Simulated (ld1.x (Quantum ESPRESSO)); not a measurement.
# Pseudopotential generation for Os: TM, PBE

Task: generate the file, and judge it by its errors in other configurations, its logarithmic derivatives, its ghosts and its cutoff.

The numbers are computed with ld1.x (Quantum ESPRESSO) 7.5 (PBE, scalar-relativistic, spin-unpolarised reference atom).

### Step 1. The atom and the settings

Typed settings, in words:

| Property | Result |
| --- | --- |
| element | osmium (Os, Z = 76) |
| type | norm-conserving Troullier–Martins (Kleinman–Bylander form) |
| frozen core | [Xe] 4f14 |
| valence charge | 8 |
| reference configuration | 5d6 6s2 6p0 |
| partial waves | 6s (bound): rc 2.70 bohr; 6p (bound, empty): rc 1.50 bohr; 5d (bound): rc 1.55 bohr |
| local potential | the d channel |
| core correction | Bessel-smoothed model core, default radius (core density twice the valence density) |

The outer shells as boxes (Hund's rule for the drawing; the calculation is spin-unpolarised):

```
[Xe] core
4f [↑↓][↑↓][↑↓][↑↓][↑↓][↑↓][↑↓]
5d [↑↓][↑ ][↑ ][↑ ][↑ ]
6s [↑↓]
6p [  ][  ][  ]
```

The nodes and maxima of the atom's own shells, from an earlier all-electron run, set the scale for the radii.

All-electron outer shells of the reference configuration (PBE, scalar-relativistic, ld1.x):

| shell | level (eV) | outermost node (bohr) | outermost maximum (bohr) |
| --- | --- | --- | --- |
| 4f | -51.98 | – | 0.40 |
| 5p | -50.84 | 0.55 | 1.03 |
| 5d | -6.25 | 0.60 | 1.36 |
| 6s | -6.15 | 1.20 | 2.48 |
| 6p | -1.27 | 1.44 | 3.56 |

### Step 2. Generating the potential

File Os.in:

```
 &input
   title='Os', zed=76., rel=1, dft='PBE', iswitch=3,
   config='[Xe] 4f14 5d6 6s2 6p0',
   nld=3, rlderiv=2.95, eminld=-2.0, emaxld=5.0, deld=0.02
 /
 &inputp
   pseudotype=2, tm=.true., lloc=2,
   nlcc=.true., new_core_ps=.true.,
   file_pseudopw='Os.UPF', file_wfcaegen='ae.wfc', file_wfcncgen='nc.wfc', file_beta='beta', file_chi='chi'
 /
3
6S  1  0   2.00   0.00  2.70  2.70  0.0
6P  2  1   0.00   0.00  1.50  1.50  0.0
5D  3  2   6.00   0.00  1.55  1.55  0.0
 &test
   configts(1)='5d6 6s2 6p0'
 /
```

Run with:

```bash
$ ld1.x < Os.in > Os.out
```

Output in Os.out (without the banner and most projector matrices):

```text
     Program LD1 v.7.5
     --------------------------- All-electron run ----------------------------

     Os
     scalar relativistic calculation

     atomic number is 76.00
     dft =PBE   lsd =0 sic =0 latt =0  beta=0.20 tr2=1.0E-14
     Exchange-correlation= PBE
                           (   1   4   3   4   0   0   0)
     mesh =1275 r(mesh) =  98.91557 a.u. xmin = -7.00 dx = 0.01250
     1 Ry =  13.60569312 eV, c = 137.03599908

     n l     nl                  e(Ry)          e(Ha)          e(eV)
     1 0     1S 1( 2.00)     -5430.1462     -2715.0731    -73880.9027
     2 0     2S 1( 2.00)      -945.6987      -472.8494    -12866.8869
     2 1     2P 1( 6.00)      -823.3600      -411.6800    -11202.3830
     3 0     3S 1( 2.00)      -220.0785      -110.0393     -2994.3208
     3 1     3P 1( 6.00)      -184.1637       -92.0819     -2505.6750
     4 0     4S 1( 2.00)       -46.4449       -23.2225      -631.9155
     4 1     4P 1( 6.00)       -34.6678       -17.3339      -471.6795
     3 2     3D 1(10.00)      -144.0773       -72.0387     -1960.2717
     5 0     5S 1( 2.00)        -6.7289        -3.3645       -91.5514
     5 1     5P 1( 6.00)        -3.7366        -1.8683       -50.8392
     4 2     4D 1(10.00)       -20.0549       -10.0275      -272.8609
     4 3     4F 1(14.00)        -3.8204        -1.9102       -51.9789
     5 2     5D 1( 6.00)        -0.4597        -0.2299        -6.2549
     6 0     6S 1( 2.00)        -0.4518        -0.2259        -6.1465
     6 1     6P 1( 0.00)        -0.0933        -0.0466        -1.2693

     final scf error:  2.4E-15 reached in  25 iterations

     Etot =  -34507.716204 Ry,  -17253.858102 Ha, -469501.397054 eV

     Ekin =   38256.971299 Ry,   19128.485650 Ha,  520512.611316 eV
     Encl =  -85532.524044 Ry,  -42766.262022 Ha,-1163729.274172 eV
     Eh   =   13444.156886 Ry,    6722.078443 Ha,  182917.072883 eV
     Exc  =    -676.320346 Ry,    -338.160173 Ha,   -9201.807080 eV

     normalization and overlap integrals

     s(1S/1S) =  1.000000  <r> =   0.0177  <r2> =    0.0004  r(max) =   0.0110
     s(2S/2S) =  1.000000  <r> =   0.0749  <r2> =    0.0066  r(max) =   0.0636
     s(2P/2P) =  1.000000  <r> =   0.0673  <r2> =    0.0055  r(max) =   0.0520
     s(3S/3S) =  1.000000  <r> =   0.1939  <r2> =    0.0430  r(max) =   0.1794
     s(3P/3P) =  1.000000  <r> =   0.1945  <r2> =    0.0439  r(max) =   0.1772
     s(4S/4S) =  1.000000  <r> =   0.4318  <r2> =    0.2104  r(max) =   0.4042
     s(4P/4P) =  1.000000  <r> =   0.4594  <r2> =    0.2400  r(max) =   0.4250
     s(3D/3D) =  1.000000  <r> =   0.1762  <r2> =    0.0364  r(max) =   0.1450
     s(5S/5S) =  1.000000  <r> =   1.0059  <r2> =    1.1360  r(max) =   0.9110
     s(5P/5P) =  1.000000  <r> =   1.1696  <r2> =    1.5498  r(max) =   1.0323
     s(4D/4D) =  1.000000  <r> =   0.4890  <r2> =    0.2767  r(max) =   0.4357
     s(4F/4F) =  1.000000  <r> =   0.5565  <r2> =    0.3822  r(max) =   0.4042
     s(5D/5D) =  1.000000  <r> =   1.8168  <r2> =    3.9997  r(max) =   1.3590
     s(6S/6S) =  1.000000  <r> =   2.9803  <r2> =   10.1824  r(max) =   2.4763
     s(6P/6P) =  1.000000  <r> =   4.6965  <r2> =   26.2011  r(max) =   3.5582

     ------------------------ End of All-electron run ------------------------

     --------------------- Generating NC pseudopotential ---------------------

      Generating local pot.: lloc=2, matching radius rcloc =   1.5500

      Computing core charge for nlcc:

       r > 1.31 : true rho core
      Core charge pseudized with two Bessel functions
      Integrated core pseudo-charge :  17.33

      Wfc   6S  rcut= 2.703  Using Troullier-Martins method

      Wfc   6P  rcut= 1.483  Using Troullier-Martins method

     ------------------- End of pseudopotential generation -------------------

     [... the all-electron block is printed once more ...]


     Computing logarithmic derivative in   2.96844

       Warning: n=2, l=1 expected 0 nodes, found 2
       Setting wfc to zero for this iteration
       (This warning will only be printed once per wavefunction)

     Computing logarithmic derivative in   2.96844
     Computing the partial wave expansion
     R is outside the sphere for l=    0 j= 0.00
     R is outside the sphere for l=    1 j= 0.00
       no projector for channel:   2

     ---------------------- Testing the pseudopotential ----------------------

     Os
     scalar relativistic calculation

     atomic number is 76.00   valence charge is  8.00
     dft =PBE   lsd =0 sic =0 latt =0  beta=0.20 tr2=1.0E-14
     mesh =1275 r(mesh) =  98.91557 xmin = -7.00 dx = 0.01250

     n l     nl             e AE (Ry)        e PS (Ry)    De AE-PS (Ry)
     3 2     5D   1( 6.00)       -0.45972       -0.45972       -0.00000
     1 0     6S   1( 2.00)       -0.45176       -0.45176        0.00000
     2 1     6P   1( 0.00)       -0.09329       -0.09329        0.00000

     eps = 5.1E-15  iter =  8

     Etot =  -34507.716204 Ry,  -17253.858102 Ha, -469501.397054 eV
     Etotps =   -64.629436 Ry,     -32.314718 Ha,    -879.328278 eV

     Ekin =      24.074486 Ry,      12.037243 Ha,     327.550065 eV
     Encl =     -74.790985 Ry,     -37.395493 Ha,   -1017.583193 eV
     Ehrt =      27.792903 Ry,      13.896452 Ha,     378.141711 eV
     Ecxc =     -42.787323 Ry,     -21.393662 Ha,    -582.151193 eV
     (Ecc =     -34.116090 Ry,     -17.058045 Ha,    -464.173048 eV)
     Epseu=       1.081484 Ry,       0.540742 Ha,      14.714333 eV

     ---------------------- End of pseudopotential test ----------------------
```

Run time: 1.6 s. Hardware: 1 thread of Neoverse-V2, shared host. (Generation and the later configuration tests together.)

Partial waves on a coarse radial grid (AE all-electron, PS pseudo):

```csv
r (bohr),6s AE,6s PS,5d AE,5d PS
0.135,-0.1336,0.0145,0.2213,0.0042
0.270,0.1299,0.0299,-0.2311,0.0318
0.405,0.1499,0.0470,-0.3567,0.0988
0.540,-0.0806,0.0669,-0.1379,0.2083
0.675,-0.2613,0.0906,0.1654,0.3490
0.810,-0.3101,0.1194,0.4273,0.4987
0.945,-0.2520,0.1543,0.6143,0.6325
1.080,-0.1323,0.1962,0.7295,0.7311
1.215,0.0113,0.2457,0.7877,0.7871
1.350,0.1544,0.3022,0.8047,0.8045
1.485,0.2835,0.3641,0.7940,0.7940
1.620,0.3927,0.4284,0.7657,0.7657
1.755,0.4804,0.4910,0.7270,0.7270
1.890,0.5476,0.5473,0.6828,0.6828
2.025,0.5963,0.5934,0.6364,0.6364
2.160,0.6290,0.6268,0.5898,0.5898
2.295,0.6480,0.6472,0.5445,0.5445
2.430,0.6559,0.6557,0.5011,0.5011
2.565,0.6546,0.6546,0.4600,0.4600
2.700,0.6460,0.6460,0.4215,0.4215
2.835,0.6316,0.6316,0.3857,0.3857
2.970,0.6128,0.6128,0.3525,0.3525
3.105,0.5908,0.5908,0.3218,0.3218
3.240,0.5664,0.5664,0.2935,0.2935
3.375,0.5404,0.5404,0.2675,0.2675
3.510,0.5135,0.5135,0.2437,0.2437
```

(Continued in part 2 of 2.)
